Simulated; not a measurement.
# CsMgBr3: the cost of one run

Method: DFT PBE, scalar-relativistic, plane waves, PAW.

**1. The starting structure**

Symmetry: P6_3/mmc, No. 194, hexagonal system. Conventional cell: a = 7.648 Å, b = 7.648 Å, c = 6.510 Å, α = 90.00°, β = 90.00°, γ = 120.00°. Around Cs (site symmetry -6m2) lie 12 Br at 3.83 to 3.98 Å. Mg (site symmetry -3m) has 6 Br at 2.67 Å as nearest neighbours. Br (site symmetry mm2) is surrounded by 2 Mg at 2.67 Å and 4 Cs at 3.83 to 3.98 Å.

As a file:

```xyz
10
Lattice="7.6483 0.0000 0.0000 -3.8242 6.6237 0.0000 0.0000 0.0000 6.5099" Properties=species:S:1:pos:R:3 pbc="T T T"
Cs    3.8242    2.2079    1.6275
Cs    0.0000    4.4158    4.8824
Mg    0.0000    0.0000    3.2549
Mg    0.0000    0.0000    0.0000
Br    1.9867    5.5628    1.6275
Br    5.8109    1.0608    4.8824
Br   -1.9867    5.5628    1.6275
Br    1.8374    1.0608    4.8824
Br    3.8242    4.5020    4.8824
Br    0.0000    2.1217    1.6275
```

The structure comes from the Materials Project (structure only).

**2. Self-consistent density**

The input, input.yaml:

```yaml
crystal:
  lattice:
    - [7.6483467944, 0.0, 0.0]
    - [-3.8241733972, 6.6236626209, 0.0]
    - [0.0, 0.0, 6.50988533]
  atoms:
    - { symbol: Cs, position: [0.66666667, 0.33333333, 0.25] }
    - { symbol: Cs, position: [0.33333333, 0.66666667, 0.75] }
    - { symbol: Mg, position: [0.0, 0.0, 0.5] }
    - { symbol: Mg, position: [0.0, 0.0, 0.0] }
    - { symbol: Br, position: [0.67968055, 0.83984028, 0.25] }
    - { symbol: Br, position: [0.83984028, 0.16015972, 0.75] }
    - { symbol: Br, position: [0.16015972, 0.83984028, 0.25] }
    - { symbol: Br, position: [0.32031945, 0.16015972, 0.75] }
    - { symbol: Br, position: [0.83984028, 0.67968055, 0.75] }
    - { symbol: Br, position: [0.16015972, 0.32031945, 0.25] }
basis:
  ecutwfc: 420
  fft_grid_basis: typed
kpoints:
  mp_grid: { grid: [6, 6, 4] }
hamiltonian:
  xc: pbe
  pseudopotentials: { kind: paw }
scf:
  occupations: { method: gaussian, width: 0.05 }
output:
  forces: true
  stress: true
  eigenvalues: true
  bader: true
  write_density: true
  volumetric_format: npy
  elf: true
```

Started as:

```console
> dft run input.yaml --threads 2 --pin off --max-ram 4096MiB --backend cpu --events-out ev --progress --plain --runs-dir out
```

Q: Estimate wall time and peak memory on 2 threads of Arm Neoverse N1, shared host.

About 71 s, with a peak of 0.69 GiB.
